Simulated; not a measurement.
**CdC2: what a guessed cell relaxes into**

Aim: relax a trial structure of CdC2 and see where it ends.

Method: DFT PBE, scalar-relativistic, plane waves, PAW.

1 further run of the same task is left out (it didn't finish).

## 1. The starting structure

The structure is hexagonal, space group P6mm (No. 183). The conventional cell has a = 3.036 Å, b = 3.036 Å, c = 15.000 Å, α = 90.00°, β = 90.00°, γ = 120.00°. Cd (site symmetry 6mm) is surrounded by 6 C at 1.84 Å. C (site symmetry 3m) is surrounded by 3 C at 1.75 Å and 3 Cd at 1.84 Å.

As a file:

```
CELL_PARAMETERS angstrom
3.03639 0.00000 0.00000
-1.51820 2.62959 0.00000
0.00000 0.00000 15.00000
ATOMIC_POSITIONS crystal
Cd 0.00000 0.00000 0.51916
C 0.33333 0.66667 0.48084
C 0.66667 0.33333 0.48084
```

A structure generator made this guess: species swapped into a sheet modelled on a layer of FeB2, with C on the B sites and Cd on the Fe sites. The dimensions are guesses.

It is a sheet, periodic along a and b, with vacuum along c; volumes and pressures of the box carry no meaning, and space groups named for it are those of the box.

## 2. Probe: one point on a coarse mesh

File input.yaml:

```yaml
crystal:
  lattice:
    - [3.03639444, 0.0, 0.0]
    - [-1.51819722, 2.62959472, 0.0]
    - [0.0, 0.0, 15.0]
  atoms:
    - { symbol: Cd, position: [0.0, 0.0, 0.51915706] }
    - { symbol: C, position: [0.33333333, 0.66666667, 0.48084294] }
    - { symbol: C, position: [0.66666667, 0.33333333, 0.48084294] }
  periodic: [true, true, false]
basis:
  ecutwfc: 420
kpoints:
  mp_grid: { grid: [6, 6, 1] }
hamiltonian:
  xc: pbe
scf:
  occupations: { method: gaussian, width: 0.1 }
  lower_state_search: "off"
output:
  forces: true
  stress: true
  eigenvalues: true
```

Command:

```console
> dft run input.yaml --threads 1 --pin off --max-ram 2048MiB --backend cpu --events-out ev --progress --plain --runs-dir out
```

The program printed, shortened:

```text
Warning: crystal.periodic: the lattice vector that does not repeat stood 0.000° off the slab's normal, 15.000 Å along it as the deck builds it. The run solves the slab on a vector along the normal, 24.949 Å long, with every atom where it was (on the deck's vector they left 14.43 Å outside [...]
Warning: RAYON_NUM_THREADS=1 ignored (pool sized by the plan → 1); use --threads N
[...]
Pseudopotentials: kind: paw
Pseudopotential: Cd, paw, valence charge 20, recommended cutoff 420 eV (normal), Cd.paw
Pseudopotential: C, paw, valence charge 4, recommended cutoff 420 eV (normal), C.paw
Functional definition: PBE
[...]
Crystal: 3 atoms, lattice volume = 199.208 Å³
Basis set: ecut = 420 eV, 3863 PW (Γ), exchange–correlation on 48×48×360 points (8 copies of the dense FFT grid, shifted against one another)
[...]
SCF converged after 12 iterations
Free energy (F): -8739.340142 eV
[...]
E sigma→0 (E₀):  -8739.335183 eV
Entropy (-TS):   -0.009919 eV (-3.306 meV/atom)
Fermi energy:    -3.003458 eV
[...]
--- Forces (eV/Å), atoms counted from 1 ---
  atom   1  Cd     0.00000000     0.00000000    12.13291935
  atom   2  C      0.00000000     0.00000000    -6.06642193
  atom   3  C      0.00000000    -0.00000000    -6.06642193
[...]
--- 2D stress c σ (N/m, compression-positive) ---
       77.610718      -0.000000       0.000000
        0.000000      77.610718       0.000000
        0.000000       0.000000       0.000000
  P = ½ c Tr σ = 77.6107 N/m
--- Band table (eV; the first three rows and the last of 7) ---
  k-point 0: bands = ["-109.1655", "-70.4227", "-70.4227", "-70.0425", "-23.7584", "-18.6772", "-18.6772", "-15.6696", "-15.5122", "-15.5122", "-10.1838", "-6.2470", "-4.9770", "-4.9770", "-2.9866", "-1.0982", "-1.0488", "-1.0488"]
[...]
  ° read free of the cell's end (the report's vacuum.weakly_bound_levels)
```

Run time: 3.7 s. Hardware: 1 thread of Arm Neoverse V1, shared host; peak memory 0.36 GiB.

The probe gives largest force 12.13 eV/Å, gap on this mesh 0.09 eV. A guess like this is first relaxed loosely on the coarse mesh.

## 3. Coarse relaxation

input.yaml: that of step 2 with these lines changed.

```diff
@@ -23 +23,6 @@
   eigenvalues: true
+relax:
+  adjacent_minimum: "off"
+  f_tol: 0.04
+  max_steps: 70
+  cell: { stress_2d_tol: 0.16 }
```

Command:

```console
> dft run input.yaml --threads 1 --pin off --max-ram 2048MiB --backend cpu --events-out ev --progress --plain --runs-dir out
```

The program printed:

```text
Warning: crystal.periodic: the lattice vector that does not repeat stood 0.000° off the slab's normal, 15.000 Å along it as the deck builds it. The run solves the slab on a vector along the normal, 24.949 Å long, with every atom where it was (on the deck's vector they left 14.43 Å outside them, and the widest stretch free of ions among them is 0.57 Å). A fractional position that the run reports is one of the run's cell, which starts as this one, and not of the deck's: it goes into a deck with that cell's vectors. The slab on that cell runs as it stands in a deck that lists each atom with its symbol and moment, types crystal.periodic and leaves out crystal.checkpoint, crystal.saddle_side, crystal.structure_sha256, crystal.space_group, crystal.setting, crystal.reduce_to_primitive, crystal.supercell, crystal.defects and each atom's wyckoff. Where those keys changed the vectors of the plane, lay the indices of each lattice_plane and lattice_line anew on these rows. Along the normal they count this vector already. An outside_sphere can name other atoms there (type this run's as sites). In the order of the run's atom list the slab is: crystal.lattice: [[3.03639444, 0.0, 0.0], [-1.51819722, 2.62959472, 0.0], [0.0, -0.0, 24.9494236]]; position: [0.0, 0.0, 0.3121256837372387]; position: [0.3333333299999999, 0.6666666699999999, 0.2890906104941038]; position: [0.6666666700000001, 0.33333333, 0.2890906104941038];
Warning: RAYON_NUM_THREADS=1 ignored (pool sized by the plan → 1); use --threads N
crystal.periodic: the lattice vector that does not repeat stood 0.000° off the slab's normal, 15.000 Å along it as the deck builds it. The run solves the slab on a vector along the normal, 24.949 Å long, with every atom where it was (on the deck's vector they left 14.43 Å outside them, and the widest stretch free of ions among them is 0.57 Å). A fractional position that the run reports is one of the run's cell, which starts as this one, and not of the deck's: it goes into a deck with that cell's vectors. The slab on that cell runs as it stands in a deck that lists each atom with its symbol and moment, types crystal.periodic and leaves out crystal.checkpoint, crystal.saddle_side, crystal.structure_sha256, crystal.space_group, crystal.setting, crystal.reduce_to_primitive, crystal.supercell, crystal.defects and each atom's wyckoff. Where those keys changed the vectors of the plane, lay the indices of each lattice_plane and lattice_line anew on these rows. Along the normal they count this vector already. An outside_sphere can name other atoms there (type this run's as sites). In the order of the run's atom list the slab is: crystal.lattice: [[3.03639444, 0.0, 0.0], [-1.51819722, 2.62959472, 0.0], [0.0, -0.0, 24.9494236]]; position: [0.0, 0.0, 0.3121256837372387]; position: [0.3333333299999999, 0.6666666699999999, 0.2890906104941038]; position: [0.6666666700000001, 0.33333333, 0.2890906104941038];
Engine: dft, aarch64-unknown-linux-gnu
[... 4 set-up lines as earlier in the session ...]
  parameter kappa = 0.804
  parameter beta = 0.06672455060314922
  exchange = pbe_x(kappa = kappa, mu = beta*pi^2/3)
  correlation = pbe_c(beta = beta)
Crystal: 3 atoms, lattice volume = 199.208 Å³
Basis set: ecut = 420 eV, 3863 PW (Γ), exchange–correlation on 48×48×360 points (8 copies of the dense FFT grid, shifted against one another)
Bands: 18, of which v1, the nominal top of the filled ones, is band 14 counted from 1 (13 counted from 0)
Symmetry: 12 space group operations
Space group: P6mm (ITA 183), of the structure as read, at distance tolerance 5.8e-5 Å
k-points: 7 of 36
Non-local potential: Cd, projectors of the file, l = 0: 3, l = 1: 2, l = 2: 2, l = 3: 1
Non-local potential: C, projectors of the file, l = 0: 2, l = 1: 2, l = 2: 1
PAW form: soft (Blöchl's): semilocal exchange-correlation on the pseudo side does not see the compensation charge
PAW one-centre angular grid: Cd, 590 points (default); XC on 64 Gauss nodes
PAW one-centre angular grid: C, 110 points (default); XC on 64 Gauss nodes
Initial density: superposition of atomic densities (neutral atoms: chi_scale 0, normalization atom), corrected by the library's trained network
Initial wavefunctions: pseudopotential atomic-orbital guess
Functional: x = pbe(κ = 0.804, μ = 0.2195149727645171), c = pbe(β = 0.06672455060314922)
SCF iter   1: F=—  HF=-8739.451814 eV  |F-HF|=—  |Δ(HF+E_count)|=         —  Δρ=9.78e-3  dr2=8.31e-1  ethr=1.77e-3  ⟨swp⟩=12.3  Hψ=1106  notcnv=0
preconditioner: auto → LDOS  [insulator: Δε(μ)=0.179 eV  Ē_g=14.125 eV  σ=0.100 eV  W_gap=0.79  n_scr=14 (ndim 8)  ℏωp=11.8 eV  f_vac=0.808  D(μ)=1.69/eV (n_scr^D=8)  ε∞_Penn≈1.7  β→1.0]
SCF iter   2: F=—  HF=-8739.969465 eV  |F-HF|=—  |Δ(HF+E_count)|=   5.18e-1  Δρ=2.05e-2  dr2=8.30e0  ethr=1.77e-3  ⟨swp⟩=5.0  Hψ=400  notcnv=0  recentre
SCF iter   3: F=—  HF=-8739.375689 eV  |F-HF|=—  |Δ(HF+E_count)|=   5.94e-1  Δρ=4.87e-3  dr2=2.33e-1  ethr=1.77e-3  ⟨swp⟩=4.3  Hψ=501  notcnv=0
SCF iter   4: F=—  HF=-8739.350799 eV  |F-HF|=—  |Δ(HF+E_count)|=   2.49e-2  Δρ=2.53e-3  dr2=8.28e-2  ethr=8.32e-4  ⟨swp⟩=3.1  Hψ=196  notcnv=0
SCF iter   5: F=—  HF=-8739.340838 eV  |F-HF|=—  |Δ(HF+E_count)|=   9.96e-3  Δρ=1.27e-3  dr2=1.61e-2  ethr=2.96e-4  ⟨swp⟩=3.0  Hψ=186  notcnv=0
SCF iter   6: F=—  HF=-8739.341125 eV  |F-HF|=—  |Δ(HF+E_count)|=   2.87e-4  Δρ=1.10e-3  dr2=8.48e-3  ethr=5.75e-5  ⟨swp⟩=3.7  Hψ=278  notcnv=0
SCF iter   7: F=—  HF=-8739.340091 eV  |F-HF|=—  |Δ(HF+E_count)|=   1.03e-3  Δρ=2.87e-4  dr2=1.42e-4  ethr=3.03e-5  ⟨swp⟩=3.3  Hψ=264  notcnv=0
SCF iter   8: F=—  HF=-8739.340154 eV  |F-HF|=—  |Δ(HF+E_count)|=   6.29e-5  Δρ=2.80e-4  dr2=5.33e-4  ethr=5.08e-7  ⟨swp⟩=3.9  Hψ=304  notcnv=0
SCF iter   9: F=—  HF=-8739.340116 eV  |F-HF|=—  |Δ(HF+E_count)|=   3.75e-5  Δρ=1.59e-4  dr2=2.48e-4  ethr=5.08e-7  ⟨swp⟩=2.1  Hψ=186  notcnv=0
SCF iter  10: F=—  HF=-8739.340080 eV  |F-HF|=—  |Δ(HF+E_count)|=   3.60e-5  Δρ=4.23e-5  dr2=3.24e-6  ethr=5.08e-7  ⟨swp⟩=2.4  Hψ=193  notcnv=0
SCF iter  11: F=—  HF=-8739.340142 eV  |F-HF|=—  |Δ(HF+E_count)|=   6.19e-5  Δρ=6.77e-6  dr2=1.12e-7  ethr=1.16e-8  ⟨swp⟩=4.1  Hψ=336  notcnv=0
iter 12 did not close the SCF: its close was put off until two iterations running show no level that it waits for move by more than its bar (scf_convergence_deferred on its scf_iter line)
SCF iter  12: F=-8739.340142 eV  HF=-8739.340142 eV  |F-HF|=6.88e-10  |Δ(HF+E_count)|=   9.79e-8  Δρ=1.98e-6  dr2=2.57e-8  ethr=3.57e-10  ⟨swp⟩=13.0  Hψ=830  notcnv=0
SCF iter  13: F=-8739.340142 eV  HF=-8739.340142 eV  |F-HF|=3.77e-9  |Δ(HF+E_count)|=   1.33e-8  Δρ=4.54e-7  dr2=6.57e-10  ethr=9.17e-11  ⟨swp⟩=5.1  Hψ=583  notcnv=0
SCF 1 converged in 13 iterations: F = -8739.340142 eV  dr2 = 6.57e-10
relax step   1: F+E_penalty+E_count = -8739.34014247 eV  Δ(F+E_penalty+E_count) = +0.000e0 eV  max|allowed force component| = 1.213e1 eV/Å  Δτ_max = 0.0000 Å  P = +77.611 N/m  Ω = 199.208 Å³  fix = [c, alpha, beta]  reactions: c +0.000 N/m  (13 SCF iters, dr2 threshold 1.00e-7 eV, accepted)
Crystal: 3 atoms, lattice volume = 219.173 Å³
Basis set: ecut = 420 eV, 4307 PW (Γ), exchange–correlation on 48×48×360 points (8 copies of the dense FFT grid, shifted against one another)
Initial density: handed on by an earlier stage of this run
Initial wavefunctions: those handed on with the density
SCF iter   1: F=—  HF=-8743.858854 eV  |F-HF|=—  |Δ(HF+E_count)|=         —  Δρ=2.04e-2  dr2=1.52e0  ethr=3.10e-3  ⟨swp⟩=10.4  Hψ=828  notcnv=0
preconditioner: auto → LDOS  [metal: Δε(μ)=0.048 eV  Ē_g=12.675 eV  σ=0.100 eV  W_gap=0.26  n_scr=14 (ndim 8)  ℏωp=11.2 eV  f_vac=0.815  D(μ)=3.97/eV (n_scr^D=14)  β→1.0]
SCF iter   2: F=—  HF=-8743.641284 eV  |F-HF|=—  |Δ(HF+E_count)|=   2.18e-1  Δρ=1.25e-2  dr2=1.15e0  ethr=3.10e-3  ⟨swp⟩=3.1  Hψ=312  notcnv=0
SCF iter   3: F=—  HF=-8743.636597 eV  |F-HF|=—  |Δ(HF+E_count)|=   4.69e-3  Δρ=9.36e-3  dr2=2.14e-1  ethr=3.10e-3  ⟨swp⟩=3.3  Hψ=309  notcnv=0
SCF iter   4: F=—  HF=-8743.589831 eV  |F-HF|=—  |Δ(HF+E_count)|=   4.68e-2  Δρ=2.23e-3  dr2=9.65e-3  ethr=7.63e-4  ⟨swp⟩=3.3  Hψ=293  notcnv=0
SCF iter   5: F=—  HF=-8743.592253 eV  |F-HF|=—  |Δ(HF+E_count)|=   2.42e-3  Δρ=1.02e-3  dr2=1.18e-2  ethr=3.45e-5  ⟨swp⟩=3.6  Hψ=309  notcnv=0
SCF iter   6: F=—  HF=-8743.591376 eV  |F-HF|=—  |Δ(HF+E_count)|=   8.76e-4  Δρ=2.17e-4  dr2=3.41e-4  ethr=3.45e-5  ⟨swp⟩=2.7  Hψ=184  notcnv=0
SCF iter   7: F=—  HF=-8743.591496 eV  |F-HF|=—  |Δ(HF+E_count)|=   1.20e-4  Δρ=8.06e-5  dr2=1.50e-5  ethr=1.22e-6  ⟨swp⟩=3.1  Hψ=264  notcnv=0
SCF iter   8: F=—  HF=-8743.591535 eV  |F-HF|=—  |Δ(HF+E_count)|=   3.88e-5  Δρ=2.41e-5  dr2=2.25e-6  ethr=5.35e-8  ⟨swp⟩=3.1  Hψ=267  notcnv=0
SCF iter   9: F=—  HF=-8743.591536 eV  |F-HF|=—  |Δ(HF+E_count)|=   1.20e-6  Δρ=1.10e-5  dr2=5.75e-7  ethr=8.03e-9  ⟨swp⟩=3.6  Hψ=272  notcnv=0
SCF iter  10: F=-8743.591536 eV  HF=-8743.591537 eV  |F-HF|=4.26e-8  |Δ(HF+E_count)|=   2.56e-7  Δρ=2.54e-6  dr2=8.92e-8  ethr=1.07e-9  ⟨swp⟩=12.3  Hψ=777  notcnv=0
SCF 2 converged in 10 iterations: F = -8743.591536 eV  dr2 = 8.92e-8
relax step   2: F+E_penalty+E_count = -8743.59153648 eV  Δ(F+E_penalty+E_count) = -4.251e0 eV  max|allowed force component| = 7.955e0 eV/Å  Δτ_max = 0.0894 Å  P = +41.862 N/m  Ω = 219.173 Å³  energy of the carried Pulay correction = -8.522e-3 eV  fix = [c, alpha, beta]  reactions: c +0.000 N/m  (10 SCF iters, dr2 threshold 3.00e-7 eV, accepted)
Crystal: 3 atoms, lattice volume = 235.804 Å³
Basis set: ecut = 420 eV, 4667 PW (Γ), exchange–correlation on 48×48×360 points (8 copies of the dense FFT grid, shifted against one another)
SCF iter   1: F=—  HF=-8746.887472 eV  |F-HF|=—  |Δ(HF+E_count)|=         —  Δρ=1.83e-2  dr2=1.85e0  ethr=3.10e-3  ⟨swp⟩=10.7  Hψ=870  notcnv=0
preconditioner: auto → LDOS  [insulator: Δε(μ)=0.370 eV  Ē_g=11.397 eV  σ=0.100 eV  W_gap=0.94  n_scr=14 (ndim 8)  ℏωp=10.8 eV  f_vac=0.804  D(μ)=1.59/eV (n_scr^D=8)  ε∞_Penn≈1.9  β→1.0]
SCF iter   2: F=—  HF=-8746.630038 eV  |F-HF|=—  |Δ(HF+E_count)|=   2.57e-1  Δρ=1.45e-2  dr2=4.20e-1  ethr=3.10e-3  ⟨swp⟩=3.3  Hψ=344  notcnv=0  defer=1
SCF iter   3: F=—  HF=-8746.544224 eV  |F-HF|=—  |Δ(HF+E_count)|=   8.58e-2  Δρ=4.71e-3  dr2=6.24e-2  ethr=1.50e-3  ⟨swp⟩=3.1  Hψ=334  notcnv=0
SCF iter   4: F=—  HF=-8746.532172 eV  |F-HF|=—  |Δ(HF+E_count)|=   1.21e-2  Δρ=1.27e-3  dr2=1.02e-2  ethr=2.23e-4  ⟨swp⟩=2.9  Hψ=251  notcnv=0
SCF iter   5: F=—  HF=-8746.531379 eV  |F-HF|=—  |Δ(HF+E_count)|=   7.93e-4  Δρ=2.94e-4  dr2=4.62e-4  ethr=3.64e-5  ⟨swp⟩=3.4  Hψ=279  notcnv=0
SCF iter   6: F=—  HF=-8746.531527 eV  |F-HF|=—  |Δ(HF+E_count)|=   1.48e-4  Δρ=1.04e-4  dr2=2.28e-4  ethr=1.65e-6  ⟨swp⟩=3.4  Hψ=255  notcnv=0
SCF iter   7: F=—  HF=-8746.531570 eV  |F-HF|=—  |Δ(HF+E_count)|=   4.38e-5  Δρ=8.16e-5  dr2=2.46e-5  ethr=8.13e-7  ⟨swp⟩=3.3  Hψ=212  notcnv=0
SCF iter   8: F=—  HF=-8746.531568 eV  |F-HF|=—  |Δ(HF+E_count)|=   2.80e-6  Δρ=3.32e-5  dr2=8.16e-6  ethr=8.80e-8  ⟨swp⟩=3.4  Hψ=285  notcnv=0
SCF iter   9: F=—  HF=-8746.531572 eV  |F-HF|=—  |Δ(HF+E_count)|=   3.94e-6  Δρ=2.03e-5  dr2=2.76e-6  ethr=2.91e-8  ⟨swp⟩=2.9  Hψ=217  notcnv=0
SCF iter  10: F=—  HF=-8746.531573 eV  |F-HF|=—  |Δ(HF+E_count)|=   1.18e-6  Δρ=7.21e-6  dr2=5.01e-7  ethr=9.87e-9  ⟨swp⟩=2.9  Hψ=192  notcnv=0
SCF iter  11: F=-8746.531573 eV  HF=-8746.531573 eV  |F-HF|=3.89e-9  |Δ(HF+E_count)|=   3.96e-7  Δρ=1.57e-6  dr2=4.34e-8  ethr=1.07e-9  ⟨swp⟩=10.6  Hψ=695  notcnv=0
the search or the solves at the SCF's close seem to have found levels that the self-consistency loop had missed (the run counts 1). By its estimate they hold under 1e-12 electrons; where the run keeps them, the occupations were computed again with them
SCF 3 converged in 11 iterations: F = -8746.531573 eV  dr2 = 4.34e-8
relax step   3: F+E_penalty+E_count = -8746.53157314 eV  Δ(F+E_penalty+E_count) = -2.940e0 eV  max|allowed force component| = 5.011e0 eV/Å  Δτ_max = 0.1942 Å  P = +10.728 N/m  Ω = 235.804 Å³  energy of the carried Pulay correction = -1.503e-2 eV  fix = [c, alpha, beta]  reactions: c +0.000 N/m  (11 SCF iters, dr2 threshold 3.00e-7 eV, accepted)
[... 14 lines left out ...]
relax step   4: F+E_penalty+E_count = -8747.79160605 eV  Δ(F+E_penalty+E_count) = -1.260e0 eV  max|allowed force component| = 3.142e0 eV/Å  Δτ_max = 0.1950 Å  P = -2.475 N/m  Ω = 237.666 Å³  energy of the carried Pulay correction = -1.572e-2 eV  fix = [c, alpha, beta]  reactions: c -0.000 N/m  (9 SCF iters, dr2 threshold 3.00e-7 eV, accepted)
[... 15 lines left out ...]
relax step   5: F+E_penalty+E_count = -8748.54246422 eV  Δ(F+E_penalty+E_count) = -7.509e-1 eV  max|allowed force component| = 1.927e0 eV/Å  Δτ_max = 0.1960 Å  P = -10.082 N/m  Ω = 233.536 Å³  energy of the carried Pulay correction = -1.417e-2 eV  fix = [c, alpha, beta]  reactions: c -0.000 N/m  (10 SCF iters, dr2 threshold 3.00e-7 eV, accepted)
Crystal: 3 atoms, lattice volume = 224.684 Å³
Basis set: ecut = 420 eV, 4439 PW (Γ), exchange–correlation on 48×48×360 points (8 copies of the dense FFT grid, shifted against one another)
iter 1 solved again at ethr=1.76e-3 eV; its pass at ethr=3.10e-3 eV (dr2=4.94e-1 eV) is discarded
SCF iter   1: F=—  HF=-8749.502737 eV  |F-HF|=—  |Δ(HF+E_count)|=         —  Δρ=8.31e-3  dr2=5.11e-1  ethr=1.76e-3  ⟨swp⟩=2.0  Hψ=1052  notcnv=0
preconditioner: auto → LDOS  [insulator: Δε(μ)=0.394 eV  Ē_g=10.537 eV  σ=0.100 eV  W_gap=0.92  n_scr=14 (ndim 8)  ℏωp=11.1 eV  f_vac=0.759  D(μ)=1.45/eV (n_scr^D=8)  ε∞_Penn≈2.1  β→1.0]
SCF iter   2: F=—  HF=-8749.475346 eV  |F-HF|=—  |Δ(HF+E_count)|=   2.74e-2  Δρ=7.73e-3  dr2=3.54e-1  ethr=1.76e-3  ⟨swp⟩=3.7  Hψ=257  notcnv=0
SCF iter   3: F=—  HF=-8749.436074 eV  |F-HF|=—  |Δ(HF+E_count)|=   3.93e-2  Δρ=1.82e-3  dr2=1.66e-2  ethr=1.26e-3  ⟨swp⟩=3.1  Hψ=262  notcnv=0
SCF iter   4: F=—  HF=-8749.438437 eV  |F-HF|=—  |Δ(HF+E_count)|=   2.36e-3  Δρ=1.35e-3  dr2=5.65e-3  ethr=5.93e-5  ⟨swp⟩=2.9  Hψ=245  notcnv=0
SCF iter   5: F=—  HF=-8749.437383 eV  |F-HF|=—  |Δ(HF+E_count)|=   1.05e-3  Δρ=5.06e-4  dr2=5.70e-4  ethr=2.02e-5  ⟨swp⟩=2.6  Hψ=203  notcnv=0
SCF iter   6: F=—  HF=-8749.437564 eV  |F-HF|=—  |Δ(HF+E_count)|=   1.82e-4  Δρ=3.23e-4  dr2=2.64e-4  ethr=2.04e-6  ⟨swp⟩=3.1  Hψ=279  notcnv=0
SCF iter   7: F=—  HF=-8749.437541 eV  |F-HF|=—  |Δ(HF+E_count)|=   2.31e-5  Δρ=8.47e-5  dr2=1.93e-5  ethr=9.43e-7  ⟨swp⟩=2.7  Hψ=219  notcnv=0
SCF iter   8: F=—  HF=-8749.437535 eV  |F-HF|=—  |Δ(HF+E_count)|=   5.91e-6  Δρ=3.54e-5  dr2=4.57e-6  ethr=6.90e-8  ⟨swp⟩=3.6  Hψ=283  notcnv=0
SCF iter   9: F=—  HF=-8749.437535 eV  |F-HF|=—  |Δ(HF+E_count)|=   2.98e-7  Δρ=2.04e-5  dr2=1.16e-6  ethr=1.63e-8  ⟨swp⟩=2.9  Hψ=234  notcnv=0
SCF iter  10: F=-8749.437535 eV  HF=-8749.437535 eV  |F-HF|=9.58e-9  |Δ(HF+E_count)|=   4.01e-7  Δρ=4.97e-6  dr2=9.43e-8  ethr=1.07e-9  ⟨swp⟩=10.7  Hψ=747  notcnv=0
SCF 6 converged in 10 iterations: F = -8749.437535 eV  dr2 = 9.43e-8
relax step   6: F+E_penalty+E_count = -8749.43753536 eV  Δ(F+E_penalty+E_count) = -8.951e-1 eV  max|allowed force component| = 1.760e0 eV/Å  Δτ_max = 0.1933 Å  P = -21.449 N/m  Ω = 224.684 Å³  energy of the carried Pulay correction = -1.073e-2 eV  fix = [c, alpha, beta]  reactions: c -0.000 N/m  (10 SCF iters, dr2 threshold 3.00e-7 eV, accepted)
Step failed. What follows is not a result of the run: it is the report of the last solve that finished, which converged after 10 SCF iterations.
Free energy (F): -8749.437535 eV
Harris-Foulkes:  -8749.437535 eV  (|F-HF|=9.58e-9)
Internal energy: -8749.422399 eV  (E = F + TS)
E sigma→0 (E₀):  -8749.429967 eV
Entropy (-TS):   -0.015136 eV (-5.045 meV/atom)
Fermi energy:    -5.204372 eV
--- Per-component energies (eV) ---
  E_band       = -880.545128
  E_kinetic    = 659.950487
  E_local      = -43843.576834  (includes V_loc(G=0)·N_el)
  E_nonlocal   = 85.065055
  E_hartree    = 21549.553129
  E_xc         = -265.217362
  E_vxc        = -330.606567  (∫ρ·V_xc dr)
  E_paw        = -4279.116239  (= ΣΔE_a)
  E_vpaw       = -550.464303  (= ΣTr[D̂ρ^β])
  E_aug_tail   = 0.000023  (compensation charges beyond the density's cutoff)
  E_ewald      = 17343.919342
  E_smearing   = -0.015136  (= −TS)
  E_closure    = 0.000000  (closes the sum)
  Σ components = -8749.437535   (vs F -8749.437535, Δ=0.00e0)
--- Forces (eV/Å), atoms counted from 1 ---
  atom   1  Cd     0.00000000    -0.00000000     1.75953983
  atom   2  C     -0.00000000     0.00000000    -0.87973350
  atom   3  C      0.00000000    -0.00000000    -0.87973350
  max |Σ_I F_I| component: 7.28e-5 eV/Å
--- 2D stress c σ (N/m, compression-positive) ---
      -21.607656      -0.000000       0.000000
       -0.000000     -21.607656       0.000000
        0.000000       0.000000      -0.000000
  P = ½ c Tr σ = -21.6077 N/m
--- Band table (eV; the first three rows and the last of 7) ---
  k-point 0: bands = ["-107.6970", "-68.7750", "-68.7513", "-68.7513", "-20.5267", "-14.1215", "-13.8342", "-13.8342", "-13.4687", "-13.4687", "-11.4191", "-8.5547", "-8.5547", "-7.4419", "-6.6904", "-1.9446", "-1.9446", "-1.5397"]
  k-point 1: bands = ["-107.6967", "-68.7746", "-68.7558", "-68.7525", "-20.1445", "-14.0351", "-13.9210", "-13.6889", "-13.5796", "-13.5127", "-11.0216", "-10.7320", "-9.0335", "-6.8909", "-5.1012", "-2.2691", "-1.8079", "-0.9104"]
  k-point 2: bands = ["-107.6962", "-68.7736", "-68.7650", "-68.7549", "-19.0623", "-14.7705", "-14.0381", "-13.6525", "-13.5075", "-13.3271", "-12.8723", "-9.7575", "-9.6108", "-5.5087", "-4.8276", "-4.0567", "-0.1222", "0.2881"]
  k-point 6: bands = ["-107.6958", "-68.7729", "-68.7643", "-68.7643", "-16.8411", "-16.8411", "-13.8077", "-13.6405", "-13.6405", "-13.3062", "-13.3062", "-12.0060", "-6.4919", "-6.4919", "-3.4530", "-1.0733", "-1.0733", "-0.9116"]
  the weakly bound empty levels are not read free of the cell's end (walk_step)
End of that report.
Error: this geometry's ions and any external_charges that add to its thickness leave 10.31 Å inside the cut of a slab, less than keeps its energies, forces and levels apart from the length of the vector that does not repeat. The run stands on 24.9 Å: of a walk, start a new run from the last geometry that it wrote, on the cell written with it and without its state (checkpoint.read): that run sets the vector longer where half of it is under 11.4 Å longer than that thickness; else type it 28.2 Å high, and each fraction along it times the written length over the new; of a band, list its images (neb.initial_path)
```

It took 23 s on 1 thread of Arm Neoverse V1, shared host; peak memory 0.37 GiB.

The run ended with an error.

(Continued in part 2 of 3.)
